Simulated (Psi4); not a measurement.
**BLYP/def2-SVPD run of CHBFO+ (SMILES [O+]#CBF)**

Aim: the vertical electron affinity of CHBFO+ at BLYP/def2-SVPD, from 2 runs. 

Program for the calculation: Psi4 1.11.

2 further runs of the same task are left out: 2 set aside as unsound or not needed.

## Step 1: The system as given

The species is CHBFO+ (5 atoms), meant as a singlet with charge +1. SMILES: `[O+]#CBF`. Geometry: relaxed at GFN2-xTB.

Bond lengths: O1–C2 1.103 Å, C2–B3 1.597 Å, B3–F4 1.267 Å, B3–H5 1.177 Å. Angles: O1–C2–B3 170.6°, C2–B3–F4 119.5°, C2–B3–H5 115.9°, F4–B3–H5 124.6°.

## Step 2: Energy and gradient at BLYP/def2-SVPD

chbfo.in reads:

```
memory 1600 mb

molecule m {
  1 1
  O      0.493970    -1.218080     1.588380
  C      0.146750    -0.620160     0.729320
  B     -0.132910     0.380610    -0.483230
  F     -1.214410     0.281190    -1.136490
  H      0.706590     1.176430    -0.697970
  symmetry c1
}

set globals {
  basis def2-SVPD
  reference rks
  puream true
  e_convergence 1e-09
  d_convergence 1e-08
  scf_type pk
  dft_radial_points 99
  dft_spherical_points 590
}

result = gradient("blyp")
print_variables()
```

Started as:

```console
$ psi4 -i chbfo.in -o chbfo.out -n 1
```

chbfo.out:

```text
[...]
  Running in c1 symmetry.
[...]
  Nuclear repulsion =   88.964122946077723
[...]
  Multiplicity = 1
[...]
  Nalpha       = 14
  Nbeta        = 14
[...]
    Number of basis functions: 94
[...]
   @RKS iter   1:  -238.03060571558143   -8.31908e-03   5.22264e-03 DIIS/ADIIS
[...]
   @RKS iter  11:  -238.11874105450318   -8.24230e-13   2.86045e-09 DIIS
[...]
    Orbital Energies [Eh]
    ---------------------
    Doubly Occupied:
       1A    -24.595608     2A    -19.223463     3A    -10.378260
       4A     -6.919772     5A     -1.386422     6A     -1.384304
       7A     -0.868615     8A     -0.775782     9A     -0.750297
      10A     -0.746789    11A     -0.739873    12A     -0.686414
      13A     -0.682075    14A     -0.584009
[...]
  @RKS Final Energy:  -238.11874105450318
   => Energetics <=
    Nuclear Repulsion Energy =             88.9641229460777225
    One-Electron Energy =                -494.2426444028257038
    Two-Electron Energy =                 195.6322520219463570
    DFT Exchange-Correlation Energy =     -28.4724716197015795
    Empirical Dispersion Energy =           0.0000000000000000
    VV10 Nonlocal Energy =                  0.0000000000000000
    Total Energy =                       -238.1187410545031753
[...]
 Multipole Moments:
 ------------------------------------------------------------------------------------
     Multipole            Electronic (a.u.)      Nuclear  (a.u.)        Total (a.u.)
 ------------------------------------------------------------------------------------
 L = 1.  Multiply by 2.5417464519 to convert [e a0] to [Debye]
 Dipole X            :         -1.0269122            1.7080377            0.6811255
 Dipole Y            :         -0.1272030            0.2065680            0.0793651
 Dipole Z            :         -0.6035116            0.9921121            0.3886005
 Magnitude           :                                                    0.7881885
[...]
  -Total Gradient:
     Atom            X                  Y                   Z
    ------   -----------------  -----------------  -----------------
       1       -0.019393005582     0.035403188107    -0.049897459709
       2        0.015660515732    -0.018097070844     0.029709994501
       3       -0.008718102000    -0.019173381382     0.013105834630
       4        0.024445709135     0.007964064112     0.009160314523
       5       -0.011970175029    -0.006106459476    -0.002052916082
[...]
```

Run time: 38 s. Hardware: 1 thread of Intel Xeon Platinum 8488C (Sapphire Rapids), shared host; peak memory 0.71 GiB.

## Step 3: Doublet neutral CHBFO

input.json reads:

```json
{
  "schema_name": "qcschema_input",
  "schema_version": 1,
  "molecule": {
    "schema_name": "qcschema_molecule",
    "schema_version": 2,
    "symbols": ["O", "C", "B", "F", "H"],
    "geometry": [0.93346801, -2.3018376, 3.00160318, 0.27731731, -1.17193255, 1.37821506, -0.2511635, 0.71924866, -0.91317236, -2.2949023, 0.53137209, -2.14765484, 1.33526158, 2.2231305, -1.31897214],
    "molecular_charge": 0,
    "molecular_multiplicity": 2,
    "fix_symmetry": "c1"
  },
  "driver": "gradient",
  "model": {
    "method": "blyp",
    "basis": "def2-SVPD"
  },
  "keywords": {
    "reference": "uks",
    "puream": true,
    "e_convergence": 1e-09,
    "d_convergence": 1e-08,
    "scf_type": "pk",
    "dft_radial_points": 99,
    "dft_spherical_points": 590,
    "maxiter": 200,
    "scf_properties": ["MAYER_INDICES", "DIPOLE", "QUADRUPOLE"]
  }
}
```

Started as:

```console
$ psi4 --qcschema input.json -n 1 --memory 1600MB
```

stdout:

```text
[...]
                   'protocols': {'error_correction': {'default_policy': True, 'policies': None},
                                 'native_files': 'none',
[...]
  Running in c1 symmetry.
[...]
  Nuclear repulsion =   88.964123079864905
[...]
  Multiplicity = 2
[...]
  Nalpha       = 15
  Nbeta        = 14
[...]
    Number of basis functions: 94
[...]
   @UKS iter   1:  -238.24806610440612   -2.25779e-01   6.56825e-03 ADIIS/DIIS
[...]
   @UKS iter  13:  -238.41203362370263   -2.58638e-12   3.67051e-09 DIIS
[...]
   @S^2 Observed:                7.513142516E-01
[...]
    Orbital Energies [Eh]
    ---------------------
    Alpha Occupied:
       1A    -24.322262     2A    -18.896340     3A    -10.046067
       4A     -6.609742     5A     -1.120902     6A     -1.079092
       7A     -0.567741     8A     -0.499641     9A     -0.470556
      10A     -0.455682    11A     -0.455111    12A     -0.422621
      13A     -0.422028    14A     -0.320482    15A     -0.157170
    Alpha Virtual:
      16A     -0.096890    17A     -0.000557    18A      0.004720
      19A      0.030392    20A      0.051545    21A      0.079795
      22A      0.084654    23A      0.091360    24A      0.108121
      25A      0.132356    26A      0.135918    27A      0.145913
[...]
  @UKS Final Energy:  -238.41203362370263
   => Energetics <=
    Nuclear Repulsion Energy =             88.9641230798649048
    One-Electron Energy =                -502.5997458287259860
    Two-Electron Energy =                 204.0448113249168784
    DFT Exchange-Correlation Energy =     -28.8212221997584344
    Empirical Dispersion Energy =           0.0000000000000000
    VV10 Nonlocal Energy =                  0.0000000000000000
    Total Energy =                       -238.4120336237026265
[...]
 Multipole Moments:
 ------------------------------------------------------------------------------------
     Multipole            Electronic (a.u.)      Nuclear  (a.u.)        Total (a.u.)
 ------------------------------------------------------------------------------------
 L = 1.  Multiply by 2.5417464519 to convert [e a0] to [Debye]
 Dipole X            :         -1.5802151            1.7080377            0.1278226
 Dipole Y            :         -0.2595296            0.2065680           -0.0529616
 Dipole Z            :         -0.8502166            0.9921121            0.1418955
 Magnitude           :                                                    0.1981865
 L = 2.  Multiply by 1.3450342976 to convert [e a0^2] to [Debye ang]
 Quadrupole XX       :        -69.4861855           52.5151848          -16.9710007
 Quadrupole XY       :         34.4226211          -33.8946370            0.5279841
[...]
  -Total Gradient:
     Atom            X                  Y                   Z
    ------   -----------------  -----------------  -----------------
       1       -0.049757877212     0.093498122358    -0.130882866637
       2        0.050175265527    -0.112984815904     0.150964354775
       3       -0.058880436149     0.021811542822    -0.063580273960
       4        0.069688660091     0.006010293546     0.042729915814
       5       -0.011200848486    -0.008344489065     0.000794219286
[...]
```

The result, in JSON:

```text
{
 "driver": "gradient",
 "model": {
  "method": "blyp",
  "basis": "def2-SVPD"
 },
 "success": true,
 "return_result": [-0.0497578772121558, 0.09349812235832367, -0.13088286663748883, 0.050175265526803015, -0.11298481590391724, 0.15096435477481507, -0.05888043614887903, 0.021811542822256405, -0.06358027396041488, 0.06968866009116259, 0.006010293545557682, 0.04272991581426522, -0.011200848485892367, -0.008344489064921384, 0.000794219285777685],
 "properties": {
  "calcinfo_nbasis": 94,
  "calcinfo_nmo": 94,
  "calcinfo_nalpha": 15,
  "calcinfo_nbeta": 14,
  "calcinfo_natom": 5,
  "nuclear_repulsion_energy": 88.9641230798649,
  "return_energy": -238.41203362370263,
  "return_gradient": [-0.0497578772121558, 0.09349812235832367, -0.13088286663748883, 0.050175265526803015, -0.11298481590391724, 0.15096435477481507, -0.05888043614887903, 0.021811542822256405, -0.06358027396041488, 0.06968866009116259, 0.006010293545557682, 0.04272991581426522, -0.011200848485892367, -0.008344489064921384, 0.000794219285777685],
  "scf_one_electron_energy": -502.599745828726,
  "scf_two_electron_energy": 204.04481132491688,
  "scf_xc_energy": -28.821222199758434,
  "scf_dipole_moment": [0.12782255123705144, -0.052961611462038594, 0.14189550517188843],
  "scf_total_energy": -238.41203362370263,
  "scf_total_gradient": [-0.0497578772121558, 0.09349812235832367, -0.13088286663748883, 0.050175265526803015, -0.11298481590391724, 0.15096435477481507, -0.05888043614887903, 0.021811542822256405, -0.06358027396041488, 0.06968866009116259, 0.006010293545557682, 0.04272991581426522, -0.011200848485892367, -0.008344489064921384, 0.000794219285777685],
  "scf_iterations": 13
 }
}
```

Run time: 57 s. Hardware: 1 thread of Intel Xeon Platinum 8488C (Sapphire Rapids), shared host; peak memory 0.71 GiB.

## Step 4: Outcome

At BLYP/def2-SVPD:

| quantity | value |
| --- | --- |
| singlet CHBFO+: total energy | -238.11874 Eh |
| singlet CHBFO+: HOMO energy | -15.89 eV |
| singlet CHBFO+: LUMO energy | -11.75 eV |
| singlet CHBFO+: HOMO–LUMO gap | 4.14 eV |
| singlet CHBFO+: largest force on an atom | 3.300 eV/Å |
| doublet neutral CHBFO: total energy | -238.41203 Eh |
| doublet neutral CHBFO: dipole moment | 0.50 D |
| doublet neutral CHBFO: HOMO energy (highest over α and β) | -4.28 eV |
| doublet neutral CHBFO: LUMO energy (lowest over α and β) | -3.24 eV |
| doublet neutral CHBFO: ⟨S²⟩ | 0.751 |
| doublet neutral CHBFO: largest force on an atom | 10.034 eV/Å |
| vertical electron affinity (to the doublet neutral) | 7.981 eV |

In words: At fixed nuclei the extra electron is bound by 7.98 eV (184 kcal/mol). The largest force (singlet CHBFO+) is 3.30 eV/Å: the shape isn't a stationary point for this species at this level.
